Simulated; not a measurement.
# ZrS (rocksalt): response to moved atoms and strain

Aim: move atoms of ZrS (rocksalt) or strain its cell, and read the forces, the stress and the rise in energy.

Program: an electronic-structure code. Level of theory: DFT PBE, scalar-relativistic, plane waves, PAW. These are calculated values, not measurements.

1 further run of the same task is left out (it didn't finish). Runs told in other sessions of the task aren't counted.

### Step 1. The structure to begin with

Symmetry: Fm-3m, No. 225, cubic system. The conventional cell has a = 5.227 Å, b = 5.227 Å, c = 5.227 Å, α = 90.00°, β = 90.00°, γ = 90.00°. Zr (site symmetry m-3m) has 6 S at 2.61 Å in its first shell of neighbours. S (site symmetry m-3m) is surrounded by 6 Zr at 2.61 Å.

Coordinates:

```cif
data_structure
_symmetry_space_group_name_H-M 'P 1'
_symmetry_Int_Tables_number 1
_cell_length_a 3.6959
_cell_length_b 3.6959
_cell_length_c 3.6959
_cell_angle_alpha 60.000
_cell_angle_beta 60.000
_cell_angle_gamma 60.000
_cell_volume 35.70
loop_
_atom_site_label
_atom_site_type_symbol
_atom_site_fract_x
_atom_site_fract_y
_atom_site_fract_z
_atom_site_occupancy
Zr1 Zr 0.50000 0.50000 0.50000 1
S1 S 0.00000 0.00000 0.00000 1
```

An earlier run at PBE left this cell at 17.849 Å³/atom and 0.00 GPa (12×12×12 mesh).

The changes: atom 1 (Zr) moved 0.05 Å along x; atom 2 (S) moved 0.2 Å along z; strain e3 = -0.02, atoms carried along; all atoms moved at random (σ = 0.1 Å), cell strained at random (1 %); all atoms moved at random (σ = 0.03 Å), cell strained at random (1 %).

### Step 2. Atom 1 (Zr) moved 0.05 Å along x

input.yaml

```yaml
crystal:
  lattice:
    - [0.0, 2.6134080416, 2.6134080416]
    - [2.6134080416, 0.0, 2.6134080416]
    - [2.6134080416, 2.6134080416, 0.0]
  atoms:
    - { symbol: Zr, position: [0.4904339469, 0.5095660531, 0.5095660531] }
    - { symbol: S, position: [0.0, 0.0, 0.0] }
basis:
  ecutwfc: 420
  ecutrho_ratio: 4
kpoints:
  mp_grid: { grid: [12, 12, 12] }
hamiltonian:
  xc: pbe
scf:
  occupations: { method: gaussian, width: 0.05 }
output:
  forces: true
  stress: true
  eigenvalues: true
  write_density: true
  write_potential: true
  elf: true
  volumetric_format: npy
```

The run is started by

```bash
$ dft run input.yaml --threads 4 --pin off --max-ram 7168MiB --backend cpu --events-out ev --progress --plain --runs-dir out
```

The log of the run:

```text
Warning: RAYON_NUM_THREADS=4 ignored (pool sized by the plan → 4); use --threads N
Engine: dft, aarch64-unknown-linux-gnu
Pseudopotentials: kind: paw
Pseudopotential: Zr, paw, valence charge 12, recommended cutoff 420 eV (normal), Zr.paw
Pseudopotential: S, paw, valence charge 6, recommended cutoff 420 eV (normal), S.paw
Functional definition: PBE
  parameter kappa = 0.804
  parameter beta = 0.06672455060314922
  exchange = pbe_x(kappa = kappa, mu = beta*pi^2/3)
  correlation = pbe_c(beta = beta)
Crystal: 2 atoms, lattice volume = 35.699 Å³
Basis set: ecut = 420 eV, 725 PW (Γ), exchange–correlation on 50×50×50 points (8 copies of the dense FFT grid, shifted against one another)
Bands: 13, of which v1, the nominal top of the filled ones, is band 9 counted from 1 (8 counted from 0)
Symmetry: 8 space group operations
Space group: I4mm (ITA 107), of the structure as read, at distance tolerance 3.3e-5 Å
k-points: 163 of 1728 (time reversal used)
Non-local potential: Zr, projectors of the file, l = 0: 3, l = 1: 2, l = 2: 2, l = 3: 2
Non-local potential: S, projectors of the file, l = 0: 2, l = 1: 2, l = 2: 2
PAW form: soft (Blöchl's): semilocal exchange-correlation on the pseudo side does not see the compensation charge
PAW one-centre angular grid: Zr, 590 points (default); XC on 64 Gauss nodes
PAW one-centre angular grid: S, 110 points (default); XC on 64 Gauss nodes
Initial density: superposition of atomic densities (neutral atoms: chi_scale 0, normalization atom), corrected by the library's trained network
Initial wavefunctions: pseudopotential atomic-orbital guess
Functional: x = pbe(κ = 0.804, μ = 0.2195149727645171), c = pbe(β = 0.06672455060314922)
SCF iter   1: F=—  HF=-5088.677393 eV  |F-HF|=—  |Δ(HF+E_count)|=         —  Δρ=1.46e-3  dr2=3.95e-4  ethr=1.77e-3  ⟨swp⟩=5.4  Hψ=26743  notcnv=0
automatic band count: the SCF goes on with 17 bands, as 13 were too few: the levels above may hold too much charge
preconditioner: auto → Kerker (q_TF=auto, 2.434 Å⁻¹)  [metal: Δε(μ)=0.031 eV  Ē_g=11.536 eV  σ=0.050 eV  W_gap=0.33  n_scr=14 (ndim 8)  ℏωp=19.7 eV  f_vac=0.000  D(μ)=1.69/eV (n_scr^D=14)]
SCF iter   2: F=—  HF=-5088.675385 eV  |F-HF|=—  |Δ(HF+E_count)|=   2.01e-3  Δρ=9.68e-4  dr2=2.93e-4  ethr=2.19e-6  ⟨swp⟩=2.0  Hψ=5209  notcnv=0  defer=116
SCF iter   3: F=—  HF=-5088.675459 eV  |F-HF|=—  |Δ(HF+E_count)|=   7.36e-5  Δρ=3.70e-4  dr2=4.44e-5  ethr=1.63e-6  ⟨swp⟩=2.8  Hψ=3674  notcnv=0  defer=116
SCF iter   4: F=—  HF=-5088.675442 eV  |F-HF|=—  |Δ(HF+E_count)|=   1.71e-5  Δρ=6.40e-5  dr2=1.26e-6  ethr=2.47e-7  ⟨swp⟩=2.3  Hψ=3238  notcnv=0  defer=116
iter 5 did not close the SCF: its close was put off for the readings that it lacked (scf_convergence_deferred on its scf_iter line)
SCF iter   5: F=-5088.675442 eV  HF=-5088.675442 eV  |F-HF|=2.24e-8  |Δ(HF+E_count)|=   3.04e-7  Δρ=1.27e-5  dr2=4.61e-8  ethr=7.00e-9  ⟨swp⟩=1.7  Hψ=2973  notcnv=0  defer=116
SCF iter   6: F=-5088.675442 eV  HF=-5088.675442 eV  |F-HF|=7.46e-10  |Δ(HF+E_count)|=   2.64e-8  Δρ=2.36e-6  dr2=1.54e-9  ethr=2.56e-10  ⟨swp⟩=8.2  Hψ=16514  notcnv=0
SCF 1 converged in 6 iterations: F = -5088.675442 eV  dr2 = 1.54e-9
SCF converged after 6 iterations
Free energy (F): -5088.675442 eV
Harris-Foulkes:  -5088.675442 eV  (|F-HF|=7.46e-10)
Internal energy: -5088.673338 eV  (E = F + TS)
E sigma→0 (E₀):  -5088.674390 eV
Entropy (-TS):   -0.002104 eV (-1.052 meV/atom)
Fermi energy:    14.807510 eV
--- Per-component energies (eV) ---
  E_band       = -68.762065
  E_kinetic    = 445.123684
  E_local      = -691.721320  (includes V_loc(G=0)·N_el)
  E_nonlocal   = 107.754992
  E_hartree    = 218.561389
  E_xc         = -261.157835
  E_vxc        = -281.745956  (∫ρ·V_xc dr)
  E_paw        = -3554.432429  (= ΣΔE_a)
  E_vpaw       = -85.296133  (= ΣTr[D̂ρ^β])
  E_aug_tail   = 0.000027  (compensation charges beyond the density's cutoff)
  E_ewald      = -1352.801847
  E_smearing   = -0.002104  (= −TS)
  E_closure    = 0.000000  (closes the sum)
  Σ components = -5088.675442   (vs F -5088.675442, Δ=0.00e0)
--- Forces (eV/Å), atoms counted from 1 ---
  atom   1  Zr    -0.24048567    -0.00000000     0.00000000
  atom   2  S      0.24048274    -0.00000000     0.00000000
  max |Σ_I F_I| component: 2.93e-6 eV/Å
--- Stress (GPa, compression-positive) ---
        0.542033       0.000000       0.000000
        0.000000      -0.034898      -0.000000
        0.000000      -0.000000      -0.034898
  P = ⅓ Tr σ = 0.1574 GPa (1.574 kbar)
--- Band table (eV; the first three rows and the last of 163) ---
  k-point 0: bands = ["-35.1360", "-13.1064", "-13.1054", "-13.1054", "-1.1014", "11.2410", "11.2464", "11.2464", "13.4595", "13.4816", "13.4816", "14.1423", "14.1799", "16.7906", "22.0165", "27.0263", "27.0263"]
  k-point 1: bands = ["-35.1342", "-13.1313", "-13.1081", "-13.1076", "-1.0115", "10.6995", "10.9076", "10.9365", "13.5972", "13.6233", "13.6757", "14.6148", "14.6491", "17.1938", "22.3108", "26.4573", "26.6914"]
  k-point 2: bands = ["-35.1291", "-13.2001", "-13.1139", "-13.1134", "-0.7578", "9.6687", "10.2642", "10.2784", "13.9498", "13.9957", "14.0111", "15.6953", "15.7195", "18.1564", "22.9107", "25.5131", "25.6970"]
  k-point 162: bands = ["-35.0996", "-13.3037", "-13.3037", "-13.2368", "0.0641", "8.6549", "8.8643", "8.8643", "14.8678", "14.8678", "16.6456", "17.2355", "17.2441", "22.4964", "23.0027", "23.0027", "23.4065"]
```

It took 3.8 s on 4 threads of Arm Neoverse V1, shared host; peak memory 0.43 GiB.

Read off: volume 17.849 Å³/atom, pressure 0.16 GPa, no gap.

Forces on the atoms, as numbers:

```
atom  x (eV/Å)  y (eV/Å)  z (eV/Å)
 Zr1    -0.240     0.000     0.000
  S2     0.240     0.000     0.000
```

Axes a, b and c in the maps are those of this run's conventional cell (a, b, c = 3.696, 3.696, 5.227 Å).

Density in a lattice plane of the grid's cell (edges 3.70 and 5.23 Å, at 0.000 of the third edge), which holds Zr and S.

Ten even steps from '0' (-0.03 e/Å³) to '9' (3.92 e/Å³):
```
1222100000001222
2222100000001222
2211000000000112
1110000000000011
1100000000000001
1110000000000011
5421000000000124
9863100000001368
8995100000001599
7995200000002599
9984100000001489
8752100000001257
3211000000000112
1100000000000001
0000000000000000
1110000000000011
2211000000000112
2222100000001222
1222100000001222
0122110000011221
```
Columns run along the first of these edges and rows up along the second, over one cell in 16 and 20 even steps from the bottom left corner. Atoms in the plane (fractional): Zr at (0.00, 0.51), S at (0.00, 0.00).

ELF in the same plane.

Values, 12 rows by 8 columns:
```
0.46 0.76 0.78 0.39 0.17 0.39 0.78 0.76
0.81 0.78 0.58 0.25 0.13 0.25 0.58 0.78
0.28 0.26 0.21 0.15 0.12 0.15 0.21 0.26
0.58 0.45 0.14 0.12 0.15 0.12 0.14 0.44
0.59 0.80 0.40 0.12 0.19 0.12 0.40 0.80
0.02 0.70 0.53 0.12 0.19 0.12 0.53 0.70
0.73 0.79 0.33 0.12 0.17 0.12 0.33 0.79
0.44 0.32 0.12 0.12 0.13 0.12 0.12 0.32
0.29 0.28 0.23 0.15 0.12 0.15 0.23 0.28
0.81 0.78 0.60 0.26 0.15 0.26 0.60 0.78
0.45 0.77 0.79 0.40 0.19 0.40 0.79 0.76
0.02 0.51 0.82 0.46 0.19 0.46 0.82 0.51
```
Columns run along the first of these edges and rows up along the second, over one cell in 8 and 12 even steps from the bottom left corner. Atoms in the plane (fractional): Zr at (0.00, 0.51), S at (0.00, 0.00).

Both are smooth fields of the valence electrons: close to the nuclei they are not physical.

The highest ELF values outside the cores: 0.84 in the shell around S, 0.8 Å from S.

### Step 3. Atom 2 (S) moved 0.2 Å along z

input.yaml

```yaml
crystal:
  lattice:
    - [0.0, 2.6134080416, 2.6134080416]
    - [2.6134080416, 0.0, 2.6134080416]
    - [2.6134080416, 2.6134080416, 0.0]
  atoms:
    - { symbol: Zr, position: [0.5, 0.5, 0.5] }
    - { symbol: S, position: [0.0382642123, 0.0382642123, -0.0382642123] }
basis:
  ecutwfc: 420
  ecutrho_ratio: 4
kpoints:
  mp_grid: { grid: [12, 12, 12] }
hamiltonian:
  xc: pbe
scf:
  occupations: { method: gaussian, width: 0.05 }
output:
  forces: true
  stress: true
  eigenvalues: true
```

The run is started by

```bash
$ dft run input.yaml --threads 4 --pin off --max-ram 7168MiB --backend cpu --events-out ev --progress --plain --runs-dir out
```

The log of the run:

```text
Warning: RAYON_NUM_THREADS=4 ignored (pool sized by the plan → 4); use --threads N
[... 9 set-up lines as earlier in the session ...]
Crystal: 2 atoms, lattice volume = 35.699 Å³
Basis set: ecut = 420 eV, 725 PW (Γ), exchange–correlation on 50×50×50 points (8 copies of the dense FFT grid, shifted against one another)
Bands: 13, of which v1, the nominal top of the filled ones, is band 9 counted from 1 (8 counted from 0)
[... 2 set-up lines as earlier in the session ...]
k-points: 163 of 1728 (time reversal used)
[... 8 set-up lines as earlier in the session ...]
SCF iter   1: F=—  HF=-5088.575739 eV  |F-HF|=—  |Δ(HF+E_count)|=         —  Δρ=2.21e-3  dr2=1.12e-3  ethr=1.77e-3  ⟨swp⟩=5.5  Hψ=27069  notcnv=0  defer=1
automatic band count: the SCF goes on with 17 bands, as 13 were too few: the levels above may hold too much charge
preconditioner: auto → Kerker (q_TF=auto, 2.434 Å⁻¹)  [metal: Δε(μ)=0.037 eV  Ē_g=11.572 eV  σ=0.050 eV  W_gap=0.39  n_scr=14 (ndim 8)  ℏωp=19.7 eV  f_vac=0.000  D(μ)=1.04/eV (n_scr^D=8)]
SCF iter   2: F=—  HF=-5088.573410 eV  |F-HF|=—  |Δ(HF+E_count)|=   2.33e-3  Δρ=1.37e-3  dr2=6.41e-4  ethr=6.25e-6  ⟨swp⟩=2.4  Hψ=5093  notcnv=0  defer=137
SCF iter   3: F=—  HF=-5088.573437 eV  |F-HF|=—  |Δ(HF+E_count)|=   2.69e-5  Δρ=3.84e-4  dr2=3.18e-5  ethr=3.56e-6  ⟨swp⟩=2.7  Hψ=3553  notcnv=0  defer=137
SCF iter   4: F=—  HF=-5088.573408 eV  |F-HF|=—  |Δ(HF+E_count)|=   2.86e-5  Δρ=1.86e-4  dr2=8.18e-6  ethr=1.77e-7  ⟨swp⟩=1.0  Hψ=2278  notcnv=0  defer=137
SCF iter   5: F=—  HF=-5088.573407 eV  |F-HF|=—  |Δ(HF+E_count)|=   7.33e-7  Δρ=1.87e-5  dr2=1.02e-7  ethr=4.54e-8  ⟨swp⟩=3.0  Hψ=3791  notcnv=0  defer=137
SCF iter   6: F=-5088.573407 eV  HF=-5088.573407 eV  |F-HF|=6.78e-10  |Δ(HF+E_count)|=   3.79e-8  Δρ=5.63e-6  dr2=8.68e-9  ethr=5.56e-10  ⟨swp⟩=7.2  Hψ=11170  notcnv=0
SCF 1 converged in 6 iterations: F = -5088.573407 eV  dr2 = 8.68e-9
SCF converged after 6 iterations
Free energy (F): -5088.573407 eV
Harris-Foulkes:  -5088.573407 eV  (|F-HF|=6.78e-10)
Internal energy: -5088.572072 eV  (E = F + TS)
E sigma→0 (E₀):  -5088.572740 eV
Entropy (-TS):   -0.001335 eV (-0.668 meV/atom)
Fermi energy:    14.717186 eV
--- Per-component energies (eV) ---
  E_band       = -68.775988
  E_kinetic    = 445.885697
  E_local      = -696.817483  (includes V_loc(G=0)·N_el)
  E_nonlocal   = 107.854176
  E_hartree    = 220.843890
  E_xc         = -261.372912
  E_vxc        = -282.024812  (∫ρ·V_xc dr)
  E_paw        = -3554.489986  (= ΣΔE_a)
  E_vpaw       = -85.359951  (= ΣTr[D̂ρ^β])
  E_aug_tail   = 0.000027  (compensation charges beyond the density's cutoff)
  E_ewald      = -1350.475481
  E_smearing   = -0.001335  (= −TS)
  E_closure    = 0.000000  (closes the sum)
  Σ components = -5088.573407   (vs F -5088.573407, Δ=0.00e0)
--- Forces (eV/Å), atoms counted from 1 ---
  atom   1  Zr     0.00000000     0.00000000     1.21385073
  atom   2  S      0.00000000     0.00000000    -1.21382707
  max |Σ_I F_I| component: 2.37e-5 eV/Å
--- Stress (GPa, compression-positive) ---
       -0.540087       0.000000       0.000000
        0.000000      -0.540087       0.000000
        0.000000      -0.000000       8.645010
  P = ⅓ Tr σ = 2.5216 GPa (25.216 kbar)
--- Band table (eV; the first three rows and the last of 163) ---
  k-point 0: bands = ["-35.1106", "-13.1070", "-13.0860", "-13.0860", "-1.0931", "10.9118", "10.9664", "10.9664", "13.4962", "13.8061", "13.8061", "14.1741", "14.6997", "16.7312", "21.7955", "26.9885", "26.9885"]
  k-point 1: bands = ["-35.1087", "-13.1245", "-13.0964", "-13.0882", "-1.0037", "10.3505", "10.7142", "10.8962", "13.5378", "13.7270", "13.8350", "14.7790", "15.1926", "17.1460", "22.0869", "26.3509", "26.6290"]
  k-point 2: bands = ["-35.1036", "-13.1909", "-13.1055", "-13.0943", "-0.7521", "9.4531", "10.1736", "10.3328", "13.7801", "13.9659", "14.0912", "15.8834", "16.1948", "18.1197", "22.7058", "25.2097", "25.5918"]
  k-point 162: bands = ["-35.0736", "-13.4024", "-13.2008", "-13.2008", "-0.2255", "8.6185", "10.3196", "10.3196", "11.3501", "15.4095", "17.1903", "17.1903", "17.2621", "18.2423", "23.8819", "25.8962", "26.3980"]
```

Run time: 2.9 s. Hardware: 4 threads of Arm Neoverse V1, shared host; peak memory 0.42 GiB.

Result: volume 17.849 Å³/atom, pressure 2.52 GPa, metallic.

Forces on the atoms, as numbers:

```
atom  x (eV/Å)  y (eV/Å)  z (eV/Å)
 Zr1     0.000     0.000     1.214
  S2     0.000     0.000    -1.214
```

### Step 4. Strain e3 = -0.02, atoms carried along

input.yaml

```yaml
crystal:
  lattice:
    - [0.0, 2.6134080416, 2.5611398808]
    - [2.6134080416, 0.0, 2.5611398808]
    - [2.6134080416, 2.6134080416, 0.0]
  atoms:
    - { symbol: Zr, position: [0.5, 0.5, 0.5] }
    - { symbol: S, position: [0.0, 0.0, 0.0] }
basis:
  ecutwfc: 420
  ecutrho_ratio: 4
kpoints:
  mp_grid: { grid: [12, 12, 12] }
hamiltonian:
  xc: pbe
scf:
  occupations: { method: gaussian, width: 0.05 }
output:
  forces: true
  stress: true
  eigenvalues: true
```

The run is started by

```bash
$ dft run input.yaml --threads 4 --pin off --max-ram 7168MiB --backend cpu --events-out ev --progress --plain --runs-dir out
```

The log of the run:

```text
Warning: RAYON_NUM_THREADS=4 ignored (pool sized by the plan → 4); use --threads N
[... 9 set-up lines as earlier in the session ...]
Crystal: 2 atoms, lattice volume = 34.985 Å³
Basis set: ecut = 420 eV, 693 PW (Γ), exchange–correlation on 50×50×50 points (8 copies of the dense FFT grid, shifted against one another)
Bands: 13, of which v1, the nominal top of the filled ones, is band 9 counted from 1 (8 counted from 0)
Symmetry: 16 space group operations
Space group: I4/mmm (ITA 139), of the structure as read, at distance tolerance 3.3e-5 Å
k-points: 163 of 1728
[... 8 set-up lines as earlier in the session ...]
SCF iter   1: F=—  HF=-5088.668207 eV  |F-HF|=—  |Δ(HF+E_count)|=         —  Δρ=1.50e-3  dr2=4.80e-4  ethr=1.77e-3  ⟨swp⟩=5.4  Hψ=26860  notcnv=0  defer=2
automatic band count: the SCF goes on with 17 bands, as 13 were too few: the levels above may hold too much charge
preconditioner: auto → Kerker (q_TF=auto, 2.442 Å⁻¹)  [metal: Δε(μ)=0.012 eV  Ē_g=11.691 eV  σ=0.050 eV  W_gap=0.13  n_scr=12 (ndim 8)  ℏωp=19.9 eV  f_vac=0.000  D(μ)=1.45/eV (n_scr^D=14)]
SCF iter   2: F=—  HF=-5088.665992 eV  |F-HF|=—  |Δ(HF+E_count)|=   2.21e-3  Δρ=9.94e-4  dr2=3.12e-4  ethr=2.67e-6  ⟨swp⟩=2.0  Hψ=5162  notcnv=0  defer=128
SCF iter   3: F=—  HF=-5088.666054 eV  |F-HF|=—  |Δ(HF+E_count)|=   6.22e-5  Δρ=2.95e-4  dr2=2.39e-5  ethr=1.73e-6  ⟨swp⟩=2.8  Hψ=3781  notcnv=0  defer=128
SCF iter   4: F=—  HF=-5088.666040 eV  |F-HF|=—  |Δ(HF+E_count)|=   1.48e-5  Δρ=7.41e-5  dr2=1.42e-6  ethr=1.33e-7  ⟨swp⟩=2.7  Hψ=3211  notcnv=0  defer=128
iter 5 did not close the SCF: its close was put off for the readings that it lacked (scf_convergence_deferred on its scf_iter line)
SCF iter   5: F=-5088.666040 eV  HF=-5088.666040 eV  |F-HF|=2.69e-8  |Δ(HF+E_count)|=   2.55e-7  Δρ=1.42e-5  dr2=4.63e-8  ethr=7.90e-9  ⟨swp⟩=1.9  Hψ=3232  notcnv=0  defer=128
SCF iter   6: F=-5088.666040 eV  HF=-5088.666040 eV  |F-HF|=9.94e-10  |Δ(HF+E_count)|=   3.01e-8  Δρ=2.21e-6  dr2=1.11e-9  ethr=2.57e-10  ⟨swp⟩=5.5  Hψ=11809  notcnv=0
SCF 1 converged in 6 iterations: F = -5088.666040 eV  dr2 = 1.11e-9
SCF converged after 6 iterations
Free energy (F): -5088.666040 eV
Harris-Foulkes:  -5088.666040 eV  (|F-HF|=9.94e-10)
Internal energy: -5088.664234 eV  (E = F + TS)
E sigma→0 (E₀):  -5088.665137 eV
Entropy (-TS):   -0.001806 eV (-0.903 meV/atom)
Fermi energy:    15.141729 eV
--- Per-component energies (eV) ---
  E_band       = -62.979953
  E_kinetic    = 446.307222
  E_local      = -680.052974  (includes V_loc(G=0)·N_el)
  E_nonlocal   = 107.744328
  E_hartree    = 215.346547
  E_xc         = -261.601204
  E_vxc        = -282.341626  (∫ρ·V_xc dr)
  E_paw        = -3554.469834  (= ΣΔE_a)
  E_vpaw       = -85.329732  (= ΣTr[D̂ρ^β])
  E_aug_tail   = 0.000027  (compensation charges beyond the density's cutoff)
  E_ewald      = -1361.938346
  E_smearing   = -0.001806  (= −TS)
  E_closure    = 0.000000  (closes the sum)
  Σ components = -5088.666040   (vs F -5088.666040, Δ=0.00e0)
--- Forces (eV/Å), atoms counted from 1 ---
  atom   1  Zr     0.00000000     0.00000000     0.00000000
  atom   2  S     -0.00000000     0.00000000     0.00000000
  max |Σ_I F_I| component: 2.45e-29 eV/Å
--- Stress (GPa, compression-positive) ---
        0.902723       0.000000       0.000000
        0.000000       0.902723       0.000000
        0.000000      -0.000000       7.191143
  P = ⅓ Tr σ = 2.9989 GPa (29.989 kbar)
--- Band table (eV; the first three rows and the last of 163) ---
  k-point 0: bands = ["-34.7583", "-12.7365", "-12.7257", "-12.7257", "-0.8613", "11.5790", "11.5790", "11.6421", "13.6758", "13.6758", "13.8885", "14.4074", "14.4693", "17.3274", "22.3747", "27.3542", "27.6479"]
  k-point 1: bands = ["-34.7563", "-12.7586", "-12.7333", "-12.7284", "-0.7669", "11.0568", "11.2180", "11.2574", "13.8480", "13.8820", "14.0485", "14.8802", "14.9639", "17.7318", "22.6803", "26.8959", "27.2136"]
  k-point 2: bands = ["-34.7506", "-12.8330", "-12.7393", "-12.7358", "-0.5010", "9.9846", "10.5500", "10.5727", "14.2543", "14.2577", "14.3817", "15.9775", "16.0933", "18.6991", "23.3197", "25.9820", "26.2104"]
  k-point 162: bands = ["-34.7161", "-13.0472", "-12.8557", "-12.8557", "0.0209", "8.9299", "10.5876", "10.5876", "11.5936", "15.7494", "17.6245", "17.6245", "18.1070", "18.7202", "23.7536", "26.3602", "27.0041"]
```

Wall time 1.7 s (4 threads of Arm Neoverse V1, shared host); peak memory 0.39 GiB.

This gives: volume 17.492 Å³/atom, pressure 3.00 GPa, metallic.

(Part 1 of 2 ends here.)
